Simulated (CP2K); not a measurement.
# CH6O2S2Si (SMILES OC[SiH](O)SS), step by step, part 2 of 3

CP2K 2026.2. The steps go on from the part before.

### Step 3. The doublet anion: energy and gradient at GFN1-xTB (run 2)

run.inp

```
&GLOBAL
  PROJECT_NAME run
  RUN_TYPE ENERGY_FORCE
  PRINT_LEVEL MEDIUM
&END

&FORCE_EVAL
  METHOD QS
  &DFT
    CHARGE -1
    MULTIPLICITY 2
    UKS T
    ! Quickstep
    &QS
      METHOD XTB
      EPS_DEFAULT 1.0E-10
      &XTB
        GFN_TYPE 1
        CHECK_ATOMIC_CHARGES F
      &END
    &END
    ! isolated system
    &POISSON
      PERIODIC NONE
      POISSON_SOLVER ANALYTIC
    &END
    ! SCF settings
    &SCF
      SCF_GUESS ATOMIC
      EPS_SCF 1.0E-06
      MAX_SCF 150
      &DIAGONALIZATION
        ALGORITHM STANDARD
      &END
      &MIXING
        METHOD BROYDEN_MIXING
        ALPHA 0.2
        NBUFFER 8
      &END
    &END
    &PRINT
      &MOMENTS
        PERIODIC F
        REFERENCE COM
        MAX_MOMENT 1
      &END
      &MO ON
        ENERGIES T
        OCCUPATION_NUMBERS T
        NDIGITS 6
        &EACH
          QS_SCF 0
        &END
        ADD_LAST NUMERIC
      &END
      &HIRSHFELD OFF
      &END
    &END
  &END
  ! structure
  &SUBSYS
    ! vacuum box
    &CELL
      ABC [angstrom] 12.9 11.4 12.5
      PERIODIC NONE
    &END
    &COORD
      UNIT bohr
      O      7.7747793    11.0823102    10.2045305
      C      9.8642173     9.6248268     9.2087545
      Si    12.5745627    10.1816157    11.6096609
      O     11.5290282     9.2043627    14.2986562
      S     13.4065770    14.1009493    11.8603086
      S     14.6726500    13.4853237     8.1483913
      H      8.2715637    12.8377902    10.2913521
      H     10.1685936    10.1383901     7.2122135
      H      9.1783299     7.6642359     9.1687830
      H     14.8149728     8.6769326    11.1685800
      H     10.5607061     8.6781798    15.7095182
      H     17.1210812    13.3435111     8.6892876
    &END
    &TOPOLOGY
      &CENTER_COORDINATES
      &END
    &END
  &END
  ! extra output
  &PRINT
    &FORCES ON
    &END
  &END
&END
```

Started as:

```bash
$ OMP_NUM_THREADS=1 cp2k.psmp -i run.inp > run.out 2>&1
```

Log, cut to the lines that bear on the results:

```text
CP2K| version string:                                       CP2K version 2026.2
[...]
 GLOBAL| Method name                                                        CP2K
[...]
 GLOBAL| Run type                                                   ENERGY_FORCE
[...]
                             - Atoms:                                         12
[...]
                             - Spherical basis functions:                     51
[...]
 Number of electrons:                                                         20
[...]
     1 NoMix/Diag. 0.20E+00    0.0     0.50261311       -24.0514702745 -2.41E+01
[...]
    72 Broy./Diag. 0.20E+00    0.0     0.00000086       -24.2408124868 -6.21E-07
  *** SCF run converged in    72 steps ***
[...]
 TB_DIPOLE| Moment [Debye]         -0.13013329      -0.64930278       1.12123662
 TB_DIPOLE| Derivative [a.u.]       0.00000000       0.00000000       0.00000000
[...]
 ENERGY| Total FORCE_EVAL ( QS ) energy [hartree]            -24.240812980884872
[...]
```

Run time: 1.2 s. Hardware: 1 thread of Intel Xeon Platinum 8375C at 2.90GHz (Ice Lake), shared host; peak memory 0.19 GiB.

### Step 4. The doublet anion: a structure relaxation at GFN1-xTB (run 3)

mol.inp

```
&GLOBAL
  PROJECT_NAME mol
  RUN_TYPE GEO_OPT
  PRINT_LEVEL LOW
&END

&FORCE_EVAL
  METHOD QS
  &DFT
    CHARGE -1
    MULTIPLICITY 2
    LSD T
    &QS
      METHOD XTB
      EPS_DEFAULT 1.0E-10
      &XTB
        GFN_TYPE 1
        CHECK_ATOMIC_CHARGES F
      &END
    &END
    # cluster boundary conditions
    &POISSON
      PERIODIC NONE
      POISSON_SOLVER ANALYTIC
    &END
    &SCF
      SCF_GUESS ATOMIC
      EPS_SCF 1.0E-06
      MAX_SCF 150
      &DIAGONALIZATION
        ALGORITHM STANDARD
      &END
      &MIXING
        METHOD BROYDEN_MIXING
        ALPHA 0.2
        NBUFFER 8
      &END
    &END
    &PRINT
      &MOMENTS
        PERIODIC F
        REFERENCE COM
        MAX_MOMENT 1
      &END
      &MULLIKEN OFF
      &END
      &HIRSHFELD OFF
      &END
    &END
  &END
  # atoms, cell and kinds
  &SUBSYS
    # vacuum box
    &CELL
      ABC [angstrom] 12.9 11.4 12.5
      PERIODIC NONE
    &END
    &COORD
      UNIT bohr
      O      7.7747793    11.0823102    10.2045305
      C      9.8642173     9.6248268     9.2087545
      Si    12.5745627    10.1816157    11.6096609
      O     11.5290282     9.2043627    14.2986562
      S     13.4065770    14.1009493    11.8603086
      S     14.6726500    13.4853237     8.1483913
      H      8.2715637    12.8377902    10.2913521
      H     10.1685936    10.1383901     7.2122135
      H      9.1783299     7.6642359     9.1687830
      H     14.8149728     8.6769326    11.1685800
      H     10.5607061     8.6781798    15.7095182
      H     17.1210812    13.3435111     8.6892876
    &END
    &TOPOLOGY
      &CENTER_COORDINATES
      &END
    &END
  &END
&END

&MOTION
  &GEO_OPT
    OPTIMIZER BFGS
    MAX_ITER 100
    MAX_FORCE 4.5E-04
    RMS_FORCE 3.0E-04
  &END
  &PRINT
    &TRAJECTORY
      &EACH
        GEO_OPT 1
      &END
    &END
    &FORCES ON
      &EACH
        GEO_OPT 1
      &END
    &END
    &RESTART OFF
    &END
    &RESTART_HISTORY OFF
    &END
  &END
&END
```

Started as:

```bash
$ OMP_NUM_THREADS=1 cp2k.psmp -i mol.inp -o mol.out
```

Log:

```text
CP2K| version string:                                       CP2K version 2026.2
 CP2K| Input file name                                                   mol.inp

 GLOBAL| Basis set file name                                           BASIS_SET
 GLOBAL| Potential file name                                           POTENTIAL
 GLOBAL| Coordinate file name                                      __STD_INPUT__
 GLOBAL| Method name                                                        CP2K
 GLOBAL| Project name                                                        mol
 GLOBAL| Run type                                                        GEO_OPT
 GLOBAL| FFT library                                                       FFTW3
 GLOBAL| Diagonalization library                                       ScaLAPACK
 GLOBAL| Global print level                                                  LOW
 GLOBAL| Total number of message passing processes                             1
 GLOBAL| Number of threads for this process                                    1
 GLOBAL| CPU model name            Intel(R) Xeon(R) Platinum 8375C CPU @ 2.90GHz

 GENERATE|  Preliminary Number of Bonds generated:                             0
 GENERATE|  Achieved consistency in connectivity generation.

 TOTAL NUMBERS AND MAXIMUM NUMBERS

  Total number of            - Atomic kinds:                                   5
                             - Atoms:                                         12
                             - Shell sets:                                    27
                             - Shells:                                        27
                             - Primitive Cartesian functions:                186
                             - Cartesian basis functions:                     54
                             - Spherical basis functions:                     51

  Maximum angular momentum of the orbital basis functions:                     2

 SCF PARAMETERS         Density guess:                                    ATOMIC
                        --------------------------------------------------------
                        max_scf:                                             150
                        max_scf_history:                                       0
                        max_diis:                                              4
                        --------------------------------------------------------
                        eps_scf:                                        1.00E-06
                        eps_scf_history:                                0.00E+00
                        eps_diis:                                       1.00E-01
                        eps_eigval:                                     1.00E-05
                        --------------------------------------------------------
                        level_shift [a.u.]:                             0.000000
                        --------------------------------------------------------
                        Mixing method:                            BROYDEN_MIXING
                                                charge density mixing in g-space
                        --------------------------------------------------------
                        No outer SCF

 BFGS| Use rational function optimization for step estimation:                NO
 BFGS| Use model Hessian for initial guess:                                  YES
 BFGS| Restart Hessian:                                                       NO
 BFGS| Trust radius:                                                       0.472

 *******************************************************************************
 ***                     STARTING GEOMETRY OPTIMIZATION                      ***
 ***                                   BFGS                                  ***
 *******************************************************************************

 Extrapolation method: initial_guess

 Spin 1

 Number of electrons:                                                         20
 Number of occupied orbitals:                                                 20
 Number of molecular orbitals:                                                20

 Spin 2

 Number of electrons:                                                         19
 Number of occupied orbitals:                                                 19
 Number of molecular orbitals:                                                19

 Number of orbital functions:                                                 51
 Number of independent orbital functions:                                     51

 SCF WAVEFUNCTION OPTIMIZATION

  Step     Update method      Time    Convergence         Total energy    Change
  ------------------------------------------------------------------------------
[... 86 lines left out ...]
 TB_DIPOLE| Moment [a.u.]          -0.05119838      -0.25545539       0.44112847
[... 85 lines left out ...]
 TB_DIPOLE| Ref. Point [Bohr]      12.04786479      11.66100004      11.12555604
[... 59 lines left out ...]
  Step     Update method      Time    Convergence         Total energy    Change
[... 58 lines left out ...]
 OPT| Total energy [hartree]                                      -24.3068045919
[... 86 lines left out ...]
  Electronic energy:                                            0.21511851134074
[... 32 lines left out ...]
 OPT| RMS step size is converged                                              NO
[... 69 lines left out ...]
 TB_DIPOLE| Dipole type                                             non-periodic
[... 33 lines left out ...]
 OPT| RMS gradient is converged                                               NO
[... 87 lines left out ...]
 TB_DIPOLE| Derivative [a.u.]       0.00000000       0.00000000       0.00000000
[... 85 lines left out ...]
  Repulsive potential energy:                                   0.12731293883309
[... 32 lines left out ...]
 OPT| Convergence limit for RMS step size                           0.0015000000
[... 79 lines left out ...]
  Total energy:                                               -24.31353703751858
[... 34 lines left out ...]
 OPT| Convergence limit for RMS gradient                            0.0003000000
[... 66 lines left out ...]
 TB_DIPOLE| Moment [Debye]          1.21955905       0.88747128       0.58283491
[... 84 lines left out ...]
  Core Hamiltonian energy:                                    -24.64708192048516
[... 30 lines left out ...]
 OPT| Maximum step size is converged                                          NO
[... 73 lines left out ...]
  Dispersion energy:                                           -0.00585027736967
[... 34 lines left out ...]
 OPT| Maximum gradient is converged                                           NO
[... 73 lines left out ...]
 TB_DIPOLE| Moment [a.u.]           0.47730823       0.32318036       0.22965572
[... 90 lines left out ...]
  *** SCF run converged in    20 steps ***
[... 31 lines left out ...]
 OPT| Convergence limit for maximum step size                       0.0030000000
[... 69 lines left out ...]
  DFTB3 3rd order energy:                                      -0.00238676022038
[... 34 lines left out ...]
 OPT| Convergence limit for maximum gradient                        0.0004500000
[... 68 lines left out ...]
 TB_DIPOLE| Ref. Point [Bohr]      11.91587719      11.61975065      11.16715428
[... 59 lines left out ...]
  Step     Update method      Time    Convergence         Total energy    Change
[... 44 lines left out ...]
 OPT| Total energy [hartree]                                      -24.3147309437
[... 71 lines left out ...]
  Electronic energy:                                            0.21542316033534
[... 32 lines left out ...]
 OPT| RMS step size is converged                                              NO
[... 68 lines left out ...]
 TB_DIPOLE| Dipole type                                             non-periodic
[... 33 lines left out ...]
 OPT| RMS gradient is converged                                              YES
[... 66 lines left out ...]
 TB_DIPOLE| Derivative [a.u.]       0.00000000       0.00000000       0.00000000
[... 84 lines left out ...]
  Repulsive potential energy:                                   0.12459653436571
[... 32 lines left out ...]
 OPT| Convergence limit for RMS step size                           0.0015000000
[... 62 lines left out ...]
  Total energy:                                               -24.31474607871229
[... 34 lines left out ...]
 OPT| Convergence limit for RMS gradient                            0.0003000000
[... 66 lines left out ...]
 TB_DIPOLE| Moment [Debye]          1.30816058       0.64434830       0.98962262
[... 77 lines left out ...]
  Core Hamiltonian energy:                                    -24.64661425745590
[... 30 lines left out ...]
 OPT| Maximum step size is converged                                          NO
[... 69 lines left out ...]
  Dispersion energy:                                           -0.00588202551249
[... 34 lines left out ...]
 OPT| Maximum gradient is converged                                          YES
[... 67 lines left out ...]
 TB_DIPOLE| Moment [a.u.]           0.51273807       0.25265635       0.39034728
[... 76 lines left out ...]
  *** SCF run converged in    15 steps ***
[... 31 lines left out ...]
 OPT| Convergence limit for maximum step size                       0.0030000000
 OPT| Maximum step size is converged                                         YES
 OPT|
 OPT| RMS step size                                                 0.0005604476
 OPT| Convergence limit for RMS step size                           0.0015000000
 OPT| RMS step size is converged                                             YES
 OPT|
 OPT| Maximum gradient                                              0.0000438115
 OPT| Convergence limit for maximum gradient                        0.0004500000
 OPT| Maximum gradient is converged                                          YES
 OPT|
 OPT| RMS gradient                                                  0.0000197212
 OPT| Convergence limit for RMS gradient                            0.0003000000
 OPT| RMS gradient is converged                                              YES
 OPT| **************************************************************************
 OPT| Estimated peak process memory after this step [MiB]                    202

 *******************************************************************************
 ***                    GEOMETRY OPTIMIZATION COMPLETED                      ***
 *******************************************************************************

 write_final_structure: Optimization converged, writing XYZ file gladly:
  mol-FINAL-1_67.xyz

 write_final_structure: Optimization converged, writing CIF file gladly:
  mol-FINAL-1_67.cif

 write_final_structure: Done!

                    Reevaluating energy at the minimum

 Extrapolation method: ASPC

 Spin 1

 Number of electrons:                                                         20
 Number of occupied orbitals:                                                 20
 Number of molecular orbitals:                                                20

 Spin 2

 Number of electrons:                                                         19
 Number of occupied orbitals:                                                 19
 Number of molecular orbitals:                                                19

 Number of orbital functions:                                                 51
 Number of independent orbital functions:                                     51

 SCF WAVEFUNCTION OPTIMIZATION

  Step     Update method      Time    Convergence         Total energy    Change
  ------------------------------------------------------------------------------
     1 NoMix/Diag. 0.20E+00    0.0     0.00093750       -24.3147270708 -2.43E+01
     2 Mixing/Diag.0.20E+00    0.0     0.57041671       -24.3099200399  4.81E-03
     3 Broy./Diag. 0.20E+00    0.0     0.56785579       -24.3051347389  4.79E-03
     4 Broy./Diag. 0.20E+00    0.0     0.00306012       -24.3204183551 -1.53E-02
     5 Broy./Diag. 0.20E+00    0.0     0.00095625       -24.3159008978  4.52E-03
     6 Broy./Diag. 0.20E+00    0.0     0.00336023       -24.3159479402 -4.70E-05
     7 Broy./Diag. 0.20E+00    0.0     0.00026690       -24.3152841993  6.64E-04
     8 Broy./Diag. 0.20E+00    0.0     0.00102964       -24.3151070439  1.77E-04
     9 Broy./Diag. 0.20E+00    0.0     0.00014572       -24.3148463629  2.61E-04
    10 Broy./Diag. 0.20E+00    0.0     0.00028754       -24.3147637113  8.27E-05
    11 Broy./Diag. 0.20E+00    0.0     0.00004983       -24.3147144477  4.93E-05
    12 Broy./Diag. 0.20E+00    0.0     0.00004361       -24.3147220577 -7.61E-06
    13 Broy./Diag. 0.20E+00    0.0     0.00000800       -24.3147248311 -2.77E-06
    14 Broy./Diag. 0.20E+00    0.0     0.00002653       -24.3147369813 -1.22E-05
    15 Broy./Diag. 0.20E+00    0.0     0.00000404       -24.3147477987 -1.08E-05
    16 Broy./Diag. 0.20E+00    0.0     0.00001169       -24.3147430917  4.71E-06
    17 Broy./Diag. 0.20E+00    0.0     0.00000728       -24.3147384706  4.62E-06
    18 Broy./Diag. 0.20E+00    0.0     0.00000496       -24.3147372772  1.19E-06
    19 Broy./Diag. 0.20E+00    0.0     0.00000365       -24.3147360724  1.20E-06
    20 Broy./Diag. 0.20E+00    0.0     0.00000103       -24.3147361141 -4.17E-08
    21 Broy./Diag. 0.20E+00    0.0     0.00000143       -24.3147359010  2.13E-07
    22 Broy./Diag. 0.20E+00    0.0     0.00000008       -24.3147359191 -1.81E-08

  *** SCF run converged in    22 steps ***

  Core Hamiltonian energy:                                    -24.64660901398695
  Repulsive potential energy:                                   0.12471762465654
  Electronic energy:                                            0.21543243614988
  DFTB3 3rd order energy:                                      -0.00239478200330
  Dispersion energy:                                           -0.00588218386928
  Correction for halogen bonding:                               0.00000000000000

  Total energy:                                               -24.31473591905310

 TB_DIPOLE| Dipole type                                             non-periodic
 TB_DIPOLE| Ref. Point [Bohr]      11.90995674      11.61938351      11.17566227
 TB_DIPOLE| Moment [a.u.]           0.51249403       0.25213714       0.39063387
 TB_DIPOLE| Moment [Debye]          1.30262976       0.64086862       0.99289217
 TB_DIPOLE| Derivative [a.u.]       0.00000000       0.00000000       0.00000000

 ENERGY| Total FORCE_EVAL ( QS ) energy [hartree]            -24.314735919053103

 MEMORY| Estimated peak process memory [MiB]                                 202

 -------------------------------------------------------------------------------
 -                                                                             -
 -                                T I M I N G                                  -
 -                                                                             -
 -------------------------------------------------------------------------------
 SUBROUTINE                       CALLS  ASD         SELF TIME        TOTAL TIME
                                MAXIMUM       AVERAGE  MAXIMUM  AVERAGE  MAXIMUM
 CP2K                                 1  1.0    0.009    0.009    5.981    5.981
 cp_geo_opt                           1  2.0    0.000    0.000    5.903    5.903
 geoopt_bfgs                          1  3.0    0.014    0.014    5.903    5.903
 cp_eval_at                          69  4.0    0.010    0.010    5.823    5.823
 qs_forces                           68  5.0    0.007    0.007    5.714    5.714
 qs_energies                         69  6.0    0.004    0.004    5.550    5.550
 scf_env_do_scf                      69  7.0    0.003    0.003    4.793    4.793
 scf_env_do_scf_inner_loop         1520  8.0    0.099    0.099    4.789    4.789
 qs_scf_new_mos                    1520  9.0    0.027    0.027    3.931    3.931
 cp_dbcsr_plus_fm_fm_t             3314 10.9    0.030    0.030    1.871    1.871
 calculate_dm_sparse               3178 10.0    0.008    0.008    1.807    1.807
 dbcsr_multiply_generic            3838 11.9    0.114    0.114    1.652    1.652
 eigensolver                       3041 10.0    0.118    0.118    1.515    1.515
 cp_fm_syevd                       3109 10.8    0.013    0.013    1.182    1.182
 cp_fm_syevd_base                  3109 11.8    0.910    0.910    0.910    0.910
 -------------------------------------------------------------------------------

 -------------------------------------------------------------------------------
```

Wall time 7.2 s (1 thread of Intel Xeon Platinum 8375C at 2.90GHz (Ice Lake), shared host); peak memory 0.19 GiB.

The path in brief:

| step | energy from the first frame kept (eV) | largest force (eV/Å) |
| --- | --- | --- |
| 1 | 0.0000 | 2.5350 |
| 4 | -0.4937 | 0.3377 |
| 7 | -0.5486 | 0.1472 |
| 10 | -0.5654 | 0.1769 |
| 13 | -0.5721 | 0.1014 |
| 16 | -0.5740 | 0.0347 |
| 19 | -0.5745 | 0.0237 |
| 22 | -0.5750 | 0.0221 |
| 25 | -0.5752 | 0.0161 |
| 28 | -0.5757 | 0.0173 |
| 31 | -0.5761 | 0.0306 |
| 34 | -0.5765 | 0.0285 |
| 37 | -0.5773 | 0.0944 |
| 40 | -0.5783 | 0.0337 |
| 43 | -0.5790 | 0.0560 |
| 46 | -0.5800 | 0.1162 |
| 49 | -0.5806 | 0.0292 |
| 52 | -0.5810 | 0.0307 |
| 55 | -0.5810 | 0.0256 |
| 58 | -0.5813 | 0.0201 |
| 61 | -0.5812 | 0.0121 |
| 64 | -0.5814 | 0.0060 |
| 67 | -0.5814 | 0.0026 |
| 68 | -0.5813 | 0.0026 |

After the run. Bond lengths: O1–C2 1.452 Å, C2–Si3 1.983 Å, Si3–O4 1.713 Å, Si3–S5 2.069 Å, Si3–S6 2.523 Å, O1–H7 0.975 Å, C2–H8 1.107 Å, C2–H9 1.106 Å, Si3–H10 1.452 Å, O4–H11 0.949 Å, S6–H12 1.330 Å. Some angles: O1–C2–Si3 110.6°, C2–Si3–O4 98.5°, C2–Si3–S5 112.9°, C2–Si3–S6 84.7°, O4–Si3–S5 106.6°, O4–Si3–S6 176.3°, S5–Si3–S6 73.7°, O1–C2–H8 107.3°, O1–C2–H9 106.6°, Si3–C2–H8 114.6°.

(Continued in part 3 of 3.)
